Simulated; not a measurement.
# Si24H8O3 slab: relaxing the atoms and phonons, part 2 of 2

Aim: for Si24H8O3 slab, 2 runs in a chain (relaxing the atoms and phonons).

DFT PBE, scalar-relativistic, plane waves, PAW. The steps go on from the part before.

### 3 Phonons

It takes the final geometry of step 2.

input.yaml reads:

```yaml
crystal:
  lattice:
    - [7.6805938572, 0.0, 0.0]
    - [3.8402969286, 6.6515893965, 0.0]
    - [0.0, 0.0, 24.0550759519]
  atoms:
    - { symbol: H, position: [-5.43516e-05, 7.26471e-05, 0.7489864763] }
    - { symbol: H, position: [-0.0024144638, 0.4627634377, 0.7077497424] }
    - { symbol: H, position: [0.5396556426, -0.0023861905, 0.7077477448] }
    - { symbol: H, position: [0.4627412943, 0.5397090989, 0.7077525487] }
    - { symbol: Si, position: [-9.1401e-06, 3.51281e-05, 0.6876128641] }
    - { symbol: Si, position: [-0.0044876712, 0.4508172216, 0.6453365853] }
    - { symbol: Si, position: [0.5537152829, -0.0044868829, 0.6453352613] }
    - { symbol: Si, position: [0.4508055508, 0.5537269885, 0.6453391289] }
    - { symbol: Si, position: [0.2235342253, 0.1330896299, 0.6163375565] }
    - { symbol: Si, position: [0.1330888352, 0.643414121, 0.616337587] }
    - { symbol: Si, position: [0.6433849775, 0.2235518788, 0.6163279589] }
    - { symbol: Si, position: [0.6666767365, 0.6666821899, 0.612869413] }
    - { symbol: Si, position: [0.1762325184, 0.1529256557, 0.5180801919] }
    - { symbol: Si, position: [0.1529212987, 0.6708600211, 0.5180795309] }
    - { symbol: Si, position: [0.6708418332, 0.1762488838, 0.5180741391] }
    - { symbol: Si, position: [0.6666679996, 0.6666801742, 0.5155708361] }
    - { symbol: Si, position: [0.3333269161, 0.3333435636, 0.4857463378] }
    - { symbol: Si, position: [0.3328440226, 0.8246504097, 0.483583407] }
    - { symbol: Si, position: [0.8425156378, 0.3328544622, 0.4835835045] }
    - { symbol: Si, position: [0.8246446416, 0.8425252538, 0.4835835536] }
    - { symbol: Si, position: [0.3333333333, 0.3333333333, 0.3859433804] }
    - { symbol: Si, position: [0.3333333333, 0.8333333333, 0.3859433804] }
    - { symbol: Si, position: [0.8333333333, 0.3333333333, 0.3859433804] }
    - { symbol: Si, position: [0.8333333333, 0.8333333333, 0.3859433804] }
    - { symbol: Si, position: [0.0, 0.0, 0.3533557748] }
    - { symbol: Si, position: [0.0, 0.5, 0.3533557748] }
    - { symbol: Si, position: [0.5, 0.0, 0.3533557748] }
    - { symbol: Si, position: [0.5, 0.5, 0.3533557748] }
    - { symbol: H, position: [0.0, 0.0, 0.2909988733] }
    - { symbol: H, position: [0.0, 0.5, 0.2909988733] }
    - { symbol: H, position: [0.5, 0.0, 0.2909988733] }
    - { symbol: H, position: [0.5, 0.5, 0.2909988733] }
    - { symbol: O, position: [0.2079835843, -0.0319095043, 0.6604461315] }
    - { symbol: O, position: [-0.0319238663, -0.1760243505, 0.6604409306] }
    - { symbol: O, position: [-0.1760325993, 0.207989894, 0.6604241381] }
scf:
  occupations: { method: gaussian, width: 0.02 }
output:
  stress: false
hamiltonian:
  xc: pbe
kpoints:
  mp_grid: { grid: [4, 4, 1] }
phonons:
  supercell: [1, 1, 1]
  displaced_sites: [0, 4]
  amplitude: 0.01
```

Run with:

```
$ dft run input.yaml --threads 4 --pin off --max-ram 10240MiB --backend cpu --events-out ev --progress --plain --runs-dir out
```

The program printed, shortened:

```text
Warning: RAYON_NUM_THREADS=4 ignored (pool sized by the plan → 4); use --threads N
[...]
Pseudopotentials: kind: paw
Pseudopotential: H, paw, valence charge 1, recommended cutoff 420 eV (normal), H.paw
Pseudopotential: Si, paw, valence charge 4, recommended cutoff 420 eV (normal), Si.paw
Pseudopotential: O, paw, valence charge 6, recommended cutoff 420 eV (normal), O.paw
Functional definition: PBE
[...]
Crystal: 35 atoms, lattice volume = 1228.929 Å³
Basis set: ecut = 420 eV, 23955 PW (Γ), exchange–correlation on 108×108×324 points (8 copies of the dense FFT grid, shifted against one another)
Bands: 96, of which v1, the nominal top of the filled ones, is band 61 counted from 1 (60 counted from 0)
Symmetry: 1 space group operations
k-points: 10 of 16 (time reversal used)
[...]
  symmetry images taken by strict's conditions (phonons.symmetry_images: auto; settled by no image being taken that strict refuses)
  force constants formed among 2 of 35 sites (H 0, Si 4); the other 33 at rest. The modes move the named sites alone.
  the frequencies, the zero-point energy and the sums are of the block with the acoustic sum rule laid on its rows. Row sums over every site: 4.3e-4 eV/Å² at the most
  transpose residual: 3.0e-3 eV/Å²
  largest component of a force at the reference: 4.5e-4 eV/Å on a named site, 1.8e-1 eV/Å on a site at rest
  frequencies among the named sites at Γ of the cell (cm⁻¹): 500.53 582.07 582.08 783.09 783.10 2253.02
  unstable modes among the named sites: 0
  frequencies as built, with no sum rule (cm⁻¹): 500.53 582.08 582.08 783.11 783.11 2253.02
  zero-point energy: 0.339957 eV/cell   skipped modes (ω ≤ 0): 0
  not written: the harmonic force-constant file, the file of eigenvectors (these modes' are written with the force constants), the density of states and the dispersion, which are of every site
```

Wall time 2 min (4 threads of AMD EPYC 9R45 (Zen 5), shared host); peak memory 3.1 GiB.

### 4 The runs side by side

What follows sums up all 2 parts.

```
step  energy (eV)  gap on the mesh (eV)     time
   2   -17089.558                  1.19  4.3 min
```

```
            quantity                               value
local modes (step 3)  501, 582, 582, 783, 783, 2253 cm⁻¹
```

What this shows: The modes of step 3 move 2 of the 35 atoms alone, the rest held, so they are local, harmonic estimates and the soft ones are least sound.

The gaps are Kohn-Sham values of a semilocal functional, not quasiparticle or optical gaps. Such gaps usually fall short of the measured ones.
